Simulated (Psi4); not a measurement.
# ZnHBr (SMILES [ZnH][Br]) at PBE0/def2-SVP (sweep point 5)

Aim: the vertical ionisation energy of ZnHBr at PBE0/def2-SVP (sweep point 5), from 2 runs. 

The calculation is run with Psi4 1.11.

5 further runs of the same task are left out: 1 that didn't finish, 4 set aside as unsound or not needed.

### 1 Starting point

The species is ZnHBr (3 atoms), meant as a singlet with charge 0. SMILES: `[ZnH][Br]`. Geometry: relaxed at PBE0-D4/def2-TZVP.

Bond lengths: Zn1–Br2 2.242 Å, Zn1–H3 1.524 Å. Angles: Br2–Zn1–H3 180.0°.

### 2 The energy at PBE0/def2-SVP (sweep point 5)

Contents of calc.inp:

```
memory 1.6 GB

molecule molecule1 {
  0 1
  Zn    -0.193800    -0.111300    -0.118200
  Br     1.589400     0.729900     0.948500
  H     -1.406500    -0.683300    -0.843500
  symmetry c1
}

set globals {
  reference            rks
  puream               true
  scf_type             pk
  dft_radial_points    99
  dft_spherical_points 590
  d_convergence        1e-06
  e_convergence        1e-06
}

energy('pbe0/def2-SVP')
print_variables()
```

The run is started by

```
$ psi4 -n 1 calc.inp calc.out
```

calc.out:

```text
Psi4 1.11 release

   => Loading Basis Set <=

    Name: DEF2-SVP
    Role: ORBITAL
    Keyword: BASIS

         ---------------------------------------------------------
                                   SCF
                              RKS Reference
                        1 Threads,   1525 MiB Core
         ---------------------------------------------------------

  ==> Geometry <==

    Molecular point group: c1
    Full point group: C1

    Geometry (in Angstrom), charge = 0, multiplicity = 1:

       Center              X                  Y                   Z               Mass
    ------------   -----------------  -----------------  -----------------  -----------------
         ZN          -0.000000472017    -0.000000696170    -1.219112177231    63.929142010000
         BR          -0.000000472017    -0.000000696170     1.022598903618    78.918337600000
         H            0.000066902886     0.000098673947    -2.743541698588     1.007825032230

  Running in c1 symmetry.

  Rotational constants: A = 1218956656.49579  B =      0.09106  C =      0.09106 [cm^-1]
  Rotational constants: A = 36543401224633.50781  B =   2729.93101  C =   2729.93101 [MHz]
  Nuclear repulsion =  263.194240811802160

  Charge       = 0
  Multiplicity = 1
  Electrons    = 66
  Nalpha       = 33
  Nbeta        = 33

  ==> Algorithm <==

  SCF Algorithm Type is PK.
  DIIS enabled.
  MOM disabled.
  Fractional occupation disabled.
  Guess Type is SAD.
  Energy threshold   = 1.00e-06
  Density threshold  = 1.00e-06
  Integral threshold = 1.00e-12

  ==> Primary Basis <==

  Basis Set: DEF2-SVP
    Blend: DEF2-SVP
    Number of shells: 26
    Number of basis functions: 68
    Number of Cartesian functions: 76
    Spherical Harmonics?: true
    Max angular momentum: 3

  ==> DFT Potential <==

   => LibXC <=

    Version 7.1.2

   => Composite Functional: PBE0 <=

    PBE0 Hyb-GGA Exchange-Correlation Functional

    Deriv               =              1
    GGA                 =           TRUE
    Meta                =          FALSE

    Exchange Hybrid     =           TRUE
    MP2 Hybrid          =          FALSE

   => Exchange Functionals <=

    0.7500   Perdew, Burke & Ernzerhof

   => Exact (HF) Exchange <=

    0.2500               HF

   => Correlation Functionals <=

    1.0000   Perdew, Burke & Ernzerhof

   => LibXC Density Thresholds  <==

    XC_HYB_GGA_XC_PBEH:  1.00E-15

   => Molecular Quadrature <=

    Radial Scheme          =       TREUTLER
    Pruning Scheme         =           NONE
    Nuclear Scheme         =       TREUTLER

    Blocking Scheme        =         OCTREE
    BS radius alpha        =              1
    Pruning alpha          =              1
    Radial Points          =             99
    Spherical Points       =            590
    Total Points           =         166206
    Total Blocks           =           1332
    Max Points             =            256
    Max Functions          =             67
    Weights Tolerance      =       1.00E-15

  ==> Integral Setup <==

  Using in-core PK algorithm.
   Calculation information:
      Number of atoms:                   3
      Number of AO shells:              26
      Number of primitives:             64
      Number of atomic orbitals:        76
      Number of basis functions:        68

      Integral cutoff                 1.00e-12
      Number of threads:                 1

  Performing in-core PK
  Using 5506062 doubles for integral storage.
  We computed 51402 shell quartets total.
  Whereas there are 61776 unique shell quartets.

  ==> DiskJK: Disk-Based J/K Matrices <==

    J tasked:                  Yes
    K tasked:                  Yes
    wK tasked:                  No
    Memory [MiB]:              930
    Schwarz Cutoff:          1E-12

  Cached 100.0% of DFT collocation blocks in 0.209 [GiB].

  Minimum eigenvalue in the overlap matrix is 3.8174569216E-02.
  Reciprocal condition number of the overlap matrix is 1.1901925303E-02.
    Using symmetric orthogonalization.

  ==> Pre-Iterations <==

  SCF Guess: Superposition of Atomic Densities via on-the-fly atomic UHF (no occupation information).

   -------------------------
    Irrep   Nso     Nmo
   -------------------------
     A         68      68
   -------------------------
    Total      68      68
   -------------------------

  ==> Iterations <==

                        Total Energy        Delta E     RMS |[F,P]|

   @RKS iter SAD: -4348.40894124597071   -4.34841e+03   0.00000e+00
   @RKS iter   1: -4351.08914576569077   -2.68020e+00   3.72341e-02 DIIS/ADIIS
   @RKS iter   2: -4318.27557788261493    3.28136e+01   5.42940e-02 DIIS/ADIIS
   @RKS iter   3: -4352.45077096318528   -3.41752e+01   2.00512e-02 DIIS/ADIIS
   @RKS iter   4: -4352.89870979467196   -4.47939e-01   1.17196e-02 DIIS/ADIIS
   @RKS iter   5: -4353.03685553808737   -1.38146e-01   3.66887e-03 DIIS/ADIIS
   @RKS iter   6: -4353.07735527502246   -4.04997e-02   7.97319e-04 DIIS/ADIIS
   @RKS iter   7: -4353.07819830763219   -8.43033e-04   1.06111e-04 DIIS/ADIIS
   @RKS iter   8: -4353.07822720306194   -2.88954e-05   7.19473e-05 DIIS
   @RKS iter   9: -4353.07823396428194   -6.76122e-06   1.75533e-05 DIIS
   @RKS iter  10: -4353.07823431492307   -3.50641e-07   2.52529e-06 DIIS
   @RKS iter  11: -4353.07823432284840   -7.92534e-09   2.73700e-07 DIIS
  Energy and wave function converged.

  ==> Post-Iterations <==

   Electrons on quadrature grid:
      Ntotal   =   66.0000005756 ; deviation = 5.756e-07

    Orbital Energies [Eh]
    ---------------------

    Doubly Occupied:

       1A   -483.168579     2A   -347.643531     3A    -62.602598
       4A    -56.391234     5A    -56.389594     6A    -56.389594
       7A    -42.394164     8A    -37.348807     9A    -37.348807
      10A    -37.347421    11A     -8.748204    12A     -6.558857
      13A     -6.552209    14A     -6.552209    15A     -4.919504
      16A     -3.296404    17A     -3.296404    18A     -3.294567
      19A     -2.645113    20A     -2.643084    21A     -2.643084
      22A     -2.637802    23A     -2.637801    24A     -0.765761
      25A     -0.557241    26A     -0.547664    27A     -0.547664
      28A     -0.547170    29A     -0.547170    30A     -0.375087
      31A     -0.326880    32A     -0.296955    33A     -0.296955

    Virtual:

      34A     -0.009598    35A      0.033068    36A      0.033068
      37A      0.079560    38A      0.259464    39A      0.374704
      40A      0.544478    41A      0.544478    42A      0.553948
      43A      0.553948    44A      0.559182    45A      0.619161
      46A      0.656938    47A      0.656938    48A      0.951734
      49A      1.221546    50A      1.221546    51A      1.312556
      52A      1.312556    53A      1.534987    54A      1.681913
      55A      1.681913    56A      2.225599    57A      3.468137
      58A      3.468140    59A      3.502937    60A      3.502937
      61A      3.752068    62A      6.507069    63A      6.507069
      64A      6.509787    65A      6.509788    66A      6.515153
      67A      6.515153    68A      6.564633

    Final Occupation by Irrep:
              A
    DOCC [    33 ]
    NA   [    33 ]
    NB   [    33 ]

  @RKS Final Energy: -4353.07823432284840

   => Energetics <=

    Nuclear Repulsion Energy =            263.1942408118021604
    One-Electron Energy =               -6590.4449103696188104
    Two-Electron Energy =                2096.6347409888703623
    DFT Exchange-Correlation Energy =    -122.4623057539018873
    Empirical Dispersion Energy =           0.0000000000000000
    VV10 Nonlocal Energy =                  0.0000000000000000
    Total Energy =                      -4353.0782343228484024

Computation Completed

Properties will be evaluated at   0.000000,   0.000000,   0.000000 [a0]

Properties computed using the SCF density matrix

 Multipole Moments:

 ------------------------------------------------------------------------------------
     Multipole            Electronic (a.u.)      Nuclear  (a.u.)        Total (a.u.)
 ------------------------------------------------------------------------------------

 L = 1.  Multiply by 2.5417464519 to convert [e a0] to [Debye]
 Dipole X            :         -0.0001050            0.0000684           -0.0000366
 Dipole Y            :         -0.0001549            0.0001010           -0.0000540
 Dipole Z            :          5.9620809           -6.6630711           -0.7009902
 Magnitude           :                                                    0.7009902

 ------------------------------------------------------------------------------------

	total time  =          6 seconds =       0.10 minutes

  Variable Map:
  ----------------------------------------------------------------------------
  "CURRENT ENERGY"              =>   -4353.078234322848
  "CURRENT REFERENCE ENERGY"    =>   -4353.078234322848
  "DD SOLVATION ENERGY"         =>       0.000000000000
  "DFT FUNCTIONAL TOTAL ENERGY" =>   -4353.078234322848
  "DFT TOTAL ENERGY"            =>   -4353.078234322848
  "DFT VV10 ENERGY"             =>       0.000000000000
  "DFT XC ENERGY"               =>    -122.462305753902
  "GRID ELECTRONS ALPHA"        =>      33.000000287793
  "GRID ELECTRONS BETA"         =>      33.000000287793
  "GRID ELECTRONS TOTAL"        =>      66.000000575587
  "NUCLEAR REPULSION ENERGY"    =>     263.194240811802
  "ONE-ELECTRON ENERGY"         =>   -6590.444910369619
  "PCM POLARIZATION ENERGY"     =>       0.000000000000
  "PE ENERGY"                   =>       0.000000000000
  "SCF ITERATION ENERGY"        =>   -4353.078234322848
  "SCF ITERATIONS"              =>      11.000000000000
  "SCF TOTAL ENERGY"            =>   -4353.078234322848
  "TWO-ELECTRON ENERGY"         =>    2096.634740988870
  "XC GRID RADIAL POINTS"       =>      99.000000000000
  "XC GRID SPHERICAL POINTS"    =>     590.000000000000
  "XC GRID TOTAL POINTS"        =>  166206.000000000000

  Array Variable Map:
  ----------------------------------------------------------------------------
  "CURRENT DIPOLE"              =>      -0.000036593374 ... -0.700990193644 1 by 3
  "SCF DIPOLE"                  =>      -0.000036593374 ... -0.700990193644 1 by 3
  "SCF TOTAL ENERGIES"          =>   -4348.408941245971 ... -4353.078234322848 1 by 12

    Psi4 run time: 0:00:06.12
```

Wall time 7.8 s (1 thread of Intel Xeon Platinum 8259CL at 2.50GHz (Skylake/Cascade Lake), shared host); peak memory 0.48 GiB.

(Continued in part 2 of 2.)
